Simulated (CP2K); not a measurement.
**CH6ClNO2Si (SMILES N[Si](O)(Cl)CO): GFN2-xTB**

Aim: the energy difference between two shapes of CH6ClNO2Si at GFN2-xTB, from 2 runs. 

Program for the calculation: CP2K 2026.2.

2 further runs of the same task are left out: 2 set aside as unsound or not needed.

### Step 1. The system as given

CH6ClNO2Si: 12 atoms, total charge 0, spin state singlet. SMILES: `N[Si](O)(Cl)CO`. The shape comes from a force field and isn't a relaxed structure. This is one conformer, not always the lowest.

Bond lengths: N1–Si2 1.719 Å, Si2–O3 1.656 Å, Si2–Cl4 1.981 Å, Si2–C5 1.871 Å, C5–O6 1.424 Å, N1–H7 0.974 Å, N1–H8 1.000 Å, O3–H9 0.905 Å, C5–H10 1.133 Å, C5–H11 1.092 Å, O6–H12 0.967 Å. Some angles: N1–Si2–O3 101.6°, N1–Si2–Cl4 113.2°, N1–Si2–C5 110.8°, O3–Si2–Cl4 105.1°, O3–Si2–C5 114.7°, Cl4–Si2–C5 111.1°, Si2–C5–O6 118.6°, Si2–N1–H7 108.5°, Si2–N1–H8 105.0°, Si2–O3–H9 112.7°.

### Step 2. Energy and forces at GFN2-xTB

job.inp reads:

```
&GLOBAL
  PROJECT_NAME job
  RUN_TYPE ENERGY_FORCE
  PRINT_LEVEL MEDIUM
&END
&FORCE_EVAL
  METHOD QS
  &DFT
    CHARGE 0
    MULTIPLICITY 1
    # Quickstep
    &QS
      METHOD XTB
      EPS_DEFAULT 1.0E-10
      &XTB
        GFN_TYPE TBLITE
        &TBLITE
          METHOD GFN2
        &END
        CHECK_ATOMIC_CHARGES F
      &END
    &END
    # cluster boundary conditions
    &POISSON
      PERIODIC NONE
      POISSON_SOLVER ANALYTIC
    &END
    &SCF
      SCF_GUESS ATOMIC
      EPS_SCF 1.0E-06
      MAX_SCF 150
      ADDED_MOS 2
      &DIAGONALIZATION
        ALGORITHM STANDARD
      &END
      &MIXING
        METHOD DIRECT_P_MIXING
        ALPHA 0.4
      &END
      &SMEAR ON
        METHOD FERMI_DIRAC
        ELECTRONIC_TEMPERATURE [K] 300
      &END
    &END
    # extra output
    &PRINT
      &MOMENTS
        PERIODIC F
        REFERENCE COM
        MAX_MOMENT 1
      &END
      &MO ON
        ENERGIES T
        OCCUPATION_NUMBERS T
        NDIGITS 6
        &EACH
          QS_SCF 0
        &END
        ADD_LAST NUMERIC
      &END
      &HIRSHFELD OFF
      &END
    &END
  &END
  # structure
  &SUBSYS
    # vacuum box
    &CELL
      ABC [angstrom] 20.5 19.6 20.4
      PERIODIC NONE
    &END
    &COORD
      N      9.048800     8.541750    10.281800
      Si     9.513200    10.192250    10.153000
      O      9.908500    10.301550     8.548300
      Cl     8.003000    11.450650    10.400800
      C     10.913100    10.581750    11.331300
      O     12.051200     9.725750    11.344600
      H      9.854700     7.997150    10.325500
      H      8.563100     8.476250    11.153500
      H      9.271700     9.954850     8.007100
      H     10.516900    10.576250    12.392900
      H     11.272400    11.602850    11.185600
      H     12.497000     9.805050    10.489600
    &END
  &END
  # extra output
  &PRINT
    &FORCES ON
    &END
  &END
&END
```

The run is started by

```bash
OMP_NUM_THREADS=1 cp2k.psmp job.inp > job.out
```

What it wrote:

```text
CP2K| version string:                                       CP2K version 2026.2
[...]
 GLOBAL| Method name                                                        CP2K
[...]
 GLOBAL| Run type                                                   ENERGY_FORCE
[...]
                             - Atoms:                                         12
[...]
                             - Spherical basis functions:                     40
[...]
 Number of electrons:                                                         38
[...]
  *** SCF run converged in    22 steps ***
[...]
  Fermi energy:                                                -0.18873738592371
[...]
 TB_DIPOLE| Moment [Debye]         -0.18430179      -1.28034307      -0.84599565
 TB_DIPOLE| Derivative [a.u.]       0.00000000       0.00000000       0.00000000
[...]
 ENERGY| Total FORCE_EVAL ( QS ) energy [hartree]            -22.603774068741295
 FORCES| Atomic forces [hartree/bohr]
 FORCES|   Atom     x               y               z               |f|
 FORCES|      1 -2.59038235E-02  2.15343458E-02  5.88449583E-03   3.41959561E-02
 FORCES|      2  5.08456230E-03 -2.37367715E-03 -3.43463514E-02   3.48017093E-02
 FORCES|      3  4.24006229E-02  2.44829289E-02  4.60708843E-02   6.72291084E-02
 FORCES|      4 -1.10330087E-02  7.47094875E-03  6.36217051E-03   1.47654857E-02
 FORCES|      5  1.17633464E-02  1.51386816E-02  2.79337914E-02   3.38799749E-02
 FORCES|      6 -5.56316930E-03 -3.18527630E-03 -6.49619179E-03   9.12662838E-03
 FORCES|      7  2.42722311E-02 -2.80839796E-02  9.20725949E-04   3.71308342E-02
 FORCES|      8 -9.18320648E-03 -1.56662638E-02  7.75430119E-03   1.97456904E-02
 FORCES|      9 -3.66975222E-02 -2.09818442E-02 -3.90170487E-02   5.75263071E-02
 FORCES|     10  7.33472282E-03 -2.89773603E-03 -1.85105148E-02   2.01204918E-02
 FORCES|     11  3.29582544E-04  5.16748981E-03 -1.14828941E-04   5.17926262E-03
 FORCES|     12 -2.80433789E-03 -6.05617843E-04  3.55856644E-03   4.57104792E-03
 FORCES| Sum    -3.25260652E-17 -2.08383658E-16 -2.45897053E-16
[...]
```

Wall time 0.32 s (1 thread of Arm Neoverse V1, shared host).

### Step 3. The distorted shape, same level

qs.inp reads:

```
&GLOBAL
    PROJECT_NAME qs
    RUN_TYPE ENERGY_FORCE
    PRINT_LEVEL MEDIUM
&END

&FORCE_EVAL
    METHOD Quickstep
    &DFT
        CHARGE 0
        MULTIPLICITY 1
        &QS
            METHOD XTB
            EPS_DEFAULT 1.0E-10
            &XTB
                GFN_TYPE TBLITE
                &TBLITE
                    METHOD GFN2
                &END
                CHECK_ATOMIC_CHARGES F
            &END
        &END
        &POISSON
            PERIODIC NONE
            POISSON_SOLVER ANALYTIC
        &END
        &SCF
            SCF_GUESS ATOMIC
            EPS_SCF 1.0E-06
            MAX_SCF 150
            ADDED_MOS 2
            &DIAGONALIZATION
                ALGORITHM STANDARD
            &END
            &MIXING
                METHOD DIRECT_P_MIXING
                ALPHA 0.4
            &END
            &SMEAR ON
                METHOD FERMI_DIRAC
                ELECTRONIC_TEMPERATURE [K] 300
            &END
        &END
        &PRINT
            &MOMENTS
                PERIODIC F
                REFERENCE COM
                MAX_MOMENT 1
            &END
            &MO ON
                ENERGIES T
                OCCUPATION_NUMBERS T
                NDIGITS 6
                &EACH
                    QS_SCF 0
                &END
                ADD_LAST NUMERIC
            &END
            &HIRSHFELD OFF
            &END
        &END
    &END
    &SUBSYS
        &CELL
            ABC [angstrom] 20.5 19.6 20.4
            PERIODIC NONE
        &END
        &COORD
            N      9.031377     8.600983    10.279718
            Si     9.502365    10.192077    10.161770
            O      9.877172    10.328050     8.554250
            Cl     7.993839    11.453874    10.387212
            C     10.913925    10.615988    11.298769
            O     12.032592     9.755930    11.353301
            H      9.826114     8.014745    10.323826
            H      8.544902     8.508002    11.127866
            H      9.251731     9.993940     8.014466
            H     10.487799    10.636823    12.385534
            H     11.275448    11.585255    11.168156
            H     12.506161     9.850312    10.451397
        &END
    &END
    &PRINT
        &FORCES ON
        &END
    &END
&END
```

The run is started by

```bash
OMP_NUM_THREADS=1 cp2k.psmp -i qs.inp > qs.out 2>&1
```

What it wrote:

```text
CP2K| version string:                                       CP2K version 2026.2
[...]
 GLOBAL| Method name                                                        CP2K
[...]
 GLOBAL| Run type                                                   ENERGY_FORCE
[...]
                             - Atoms:                                         12
[...]
                             - Spherical basis functions:                     40
[...]
 Number of electrons:                                                         38
[...]
  *** SCF run converged in    21 steps ***
[...]
  Fermi energy:                                                -0.18658967859658
[...]
 TB_DIPOLE| Moment [Debye]         -0.10220254      -1.51257224      -0.85555464
 TB_DIPOLE| Derivative [a.u.]       0.00000000       0.00000000       0.00000000
[...]
 ENERGY| Total FORCE_EVAL ( QS ) energy [hartree]            -22.592772231949002
 FORCES| Atomic forces [hartree/bohr]
 FORCES|   Atom     x               y               z               |f|
 FORCES|      1 -1.47666447E-02 -2.40285710E-02 -5.20097401E-04   2.82080932E-02
 FORCES|      2  1.31503325E-02  3.50923957E-02 -4.17507893E-02   5.61029045E-02
 FORCES|      3  5.79419297E-02  3.03045757E-02  5.57646411E-02   8.59379412E-02
 FORCES|      4 -1.30088530E-02  9.16211186E-03  7.98114017E-03   1.78009311E-02
 FORCES|      5 -6.88515540E-03 -8.23321817E-03  4.96810133E-02   5.08271024E-02
 FORCES|      6  1.65580874E-02 -4.55368379E-03 -4.12823324E-02   4.47117128E-02
 FORCES|      7  1.24058492E-02 -2.01629365E-02 -1.78824389E-03   2.37412493E-02
 FORCES|      8 -1.92911610E-02 -1.66558999E-02  2.13739672E-02   3.32628076E-02
 FORCES|      9 -5.01304926E-02 -2.74908424E-02 -5.09637153E-02   7.65905541E-02
 FORCES|     10  1.20363268E-02 -4.32254659E-03 -2.83872399E-02   3.11350760E-02
 FORCES|     11  9.70583405E-03  3.68784531E-02 -6.64724377E-03   3.87092930E-02
 FORCES|     12 -1.77160529E-02 -5.98983811E-03  3.65389001E-02   4.10466553E-02
 FORCES| Sum     5.55111512E-17  8.58688121E-17  0.00000000E+00
[...]
```

It took 0.32 s on 1 thread of Arm Neoverse V1, shared host.

### Step 4. Results

Level: GFN2-xTB.

| quantity | value |
| --- | --- |
| first shape: total energy | -22.60377 Eh |
| first shape: dipole moment (from atomic charges alone) | 1.55 D |
| first shape: HOMO energy | -10.75 eV |
| first shape: LUMO energy | -4.26 eV |
| first shape: HOMO–LUMO gap | 6.49 eV |
| first shape: largest force on an atom | 3.457 eV/Å |
| distorted shape: total energy | -22.59277 Eh |
| distorted shape: dipole moment (from atomic charges alone) | 1.74 D |
| distorted shape: HOMO energy | -10.75 eV |
| distorted shape: LUMO energy | -4.20 eV |
| distorted shape: HOMO–LUMO gap | 6.55 eV |
| distorted shape: largest force on an atom | 4.419 eV/Å |
| energy change with the atoms displaced | 0.299 eV |

What this shows: With the atoms displaced the energy rises by 0.30 eV (6.9 kcal/mol). The first shape isn't relaxed at this level, so the change isn't measured from a minimum. The largest force (first shape) is 3.46 eV/Å: the shape isn't a stationary point for this species at this level. The dipole (first shape) comes from point charges on the atoms alone, without atomic dipoles, so it is partial. The dipole (distorted shape) comes from point charges on the atoms alone, without atomic dipoles, so it is partial.
